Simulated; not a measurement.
# CH5B2NO: vertical energies of changing the electron count from a Python script

Aim: vertical energies of changing the electron count, for CH5B2NO, run from a script. SMILES: BB(O)N=C.

Computed with an electronic-structure code through its Python package. Level of theory: B3LYP/def2-SVPD.

## (1) Starting point

Bond lengths: B1–B2 1.671 Å, B2–O3 1.440 Å, B2–N4 1.475 Å, N4–C5 1.275 Å, B1–H6 1.234 Å, B1–H7 1.137 Å, O3–H8 0.970 Å, C5–H9 1.063 Å, C5–H10 1.070 Å. Angles: B1–B2–O3 118.1°, B1–B2–N4 124.0°, O3–B2–N4 117.9°, B2–B1–H6 115.3°, B2–B1–H7 122.5°, H6–B1–H7 122.2°, B2–O3–H8 109.3°, B2–N4–C5 127.8°, N4–C5–H9 117.2°, N4–C5–H10 120.5°, H9–C5–H10 121.9°.

No structure file is read: the coordinates are typed or built in the script.

## (2) The code

Input file ip.py:

```python
import dft as az


def total_energy(molecule, charge=0, unpaired=0):
    calc = molecule.calculation().basis(gaussian="def2-SVPD").functional("B3LYP")
    if charge:
        calc = calc.charge(charge)
    if unpaired:
        calc = calc.spin("collinear", total=unpaired)
    return calc.run(threads=1, backend="cpu").report["free_energy_ev"]

geometry_ang = [
    ("B", (-0.2572, -0.8781, 1.8219)),
    ("B", (0.1734, -0.1904, 0.3611)),
    ("O", (1.4962, -0.4477, -0.1456)),
    ("N", (-0.7087, 0.6898, -0.4285)),
    ("C", (-0.4739, 1.2112, -1.5684)),
    ("H", (-1.3936, -0.6063, 2.2177)),
    ("H", (0.4646, -1.5043, 2.4377)),
    ("H", (1.4816, -1.2528, -0.6866)),
    ("H", (0.5061, 1.0965, -1.9626)),
    ("H", (-1.2054, 1.8309, -2.0438)),
]
mol = az.Crystal.molecule()
for symbol, xyz in geometry_ang:
    mol = mol.atom(symbol, xyz)

parent = total_energy(mol, 0, 0)
cation = total_energy(mol, 1, 1)
print(f"E(N)   = {parent:.5f} eV")
print(f"E(N-1) = {cation:.5f} eV  (1 unpaired)")
print(f"vertical ionisation energy {cation - parent:.3f} eV")
anion = total_energy(mol, -1, 1)
print(f"E(N+1) = {anion:.5f} eV  (1 unpaired)")
print(f"vertical electron affinity {parent - anion:.3f} eV" + ("" if anion < parent else " (unbound in this basis)"))
print(f"fundamental gap IP - EA = {cation + anion - 2 * parent:.3f} eV")
```

## (3) The calls as engine input

The package turns the script's settings into the engine's input (first run):

```yaml
crystal:
  periodic: [false, false, false]
  atoms:
    - { symbol: B, position_ang: [-0.2572, -0.8781, 1.8219] }
    - { symbol: B, position_ang: [0.1734, -0.1904, 0.3611] }
    - { symbol: O, position_ang: [1.4962, -0.4477, -0.1456] }
    - { symbol: "N", position_ang: [-0.7087, 0.6898, -0.4285] }
    - { symbol: C, position_ang: [-0.4739, 1.2112, -1.5684] }
    - { symbol: H, position_ang: [-1.3936, -0.6063, 2.2177] }
    - { symbol: H, position_ang: [0.4646, -1.5043, 2.4377] }
    - { symbol: H, position_ang: [1.4816, -1.2528, -0.6866] }
    - { symbol: H, position_ang: [0.5061, 1.0965, -1.9626] }
    - { symbol: H, position_ang: [-1.2054, 1.8309, -2.0438] }
basis:
  gaussian:
    orbitals: def2-SVPD
hamiltonian:
  xc: b3lyp
```

## (4) Running it

On the command line:

```bash
$ python ip.py
```

The program printed:

```text
E(N)   = -6002.99214 eV
E(N-1) = -5993.83215 eV  (1 unpaired)
vertical ionisation energy 9.160 eV
E(N+1) = -6004.47797 eV  (1 unpaired)
vertical electron affinity 1.486 eV
fundamental gap IP - EA = 7.674 eV
```

It took 44 s on 1 thread of Intel Xeon Platinum 8259CL at 2.50GHz (Skylake/Cascade Lake), shared host; peak memory 0.52 GiB.

## (5) What changed from run to run

The engine's inputs for the other runs:

Run 2, against run 1:

```diff
@@ -18,0 +19,4 @@
+magnetization:
+  spin_polarized: true
+  initial_magnetization: 1.0
+total_charge: 1.0
```

Run 3, against run 1:

```diff
@@ -18,0 +19,4 @@
+magnetization:
+  spin_polarized: true
+  initial_magnetization: 1.0
+total_charge: -1.0
```

Lines on the test bed's own set-up are left out of the output.

## (6) The runs side by side

The 3 runs, in the order started:

| run | system | unpaired or total moment | energy (eV) | <S²> | SCF cycles | CPU time (s) |
| --- | --- | --- | --- | --- | --- | --- |
| 1 | CH5B2NO | not set | -6002.9921 | 0.00 | 18 | 5.4 |
| 2 | CH5B2NO, charge +1 | 1 | -5993.8322 | 0.76 | 58 | 27 |
| 3 | CH5B2NO, charge -1 | 1 | -6004.4780 | 0.76 | 21 | 9.8 |

Totals carry meaning only in balanced differences at one level of theory.

## (7) Outcome

| quantity | value |
| --- | --- |
| vertical ionisation energy | 9.160 eV |
| vertical electron affinity | 1.486 eV |
| runs compared | 3 |

**Reading.** The ionisation energy is a difference of two total energies at the neutral geometry. The anion lies below the neutral molecule at this geometry. At this unrelaxed geometry removing an electron costs 9.16 eV and adding one releases 1.49 eV. Notes:
- The geometry is a force-field or estimated start, not a minimum of this method, and the basis set is short of its limit. All parts are taken at fixed geometry, without zero-point energy. At an unrelaxed start these energies can be a whole eV from those at the minimum, and a small affinity can change sign.
- b3lyp holds the VWN-RPA fit, as in Gaussian; the form of ORCA and Turbomole is b3lyp5.
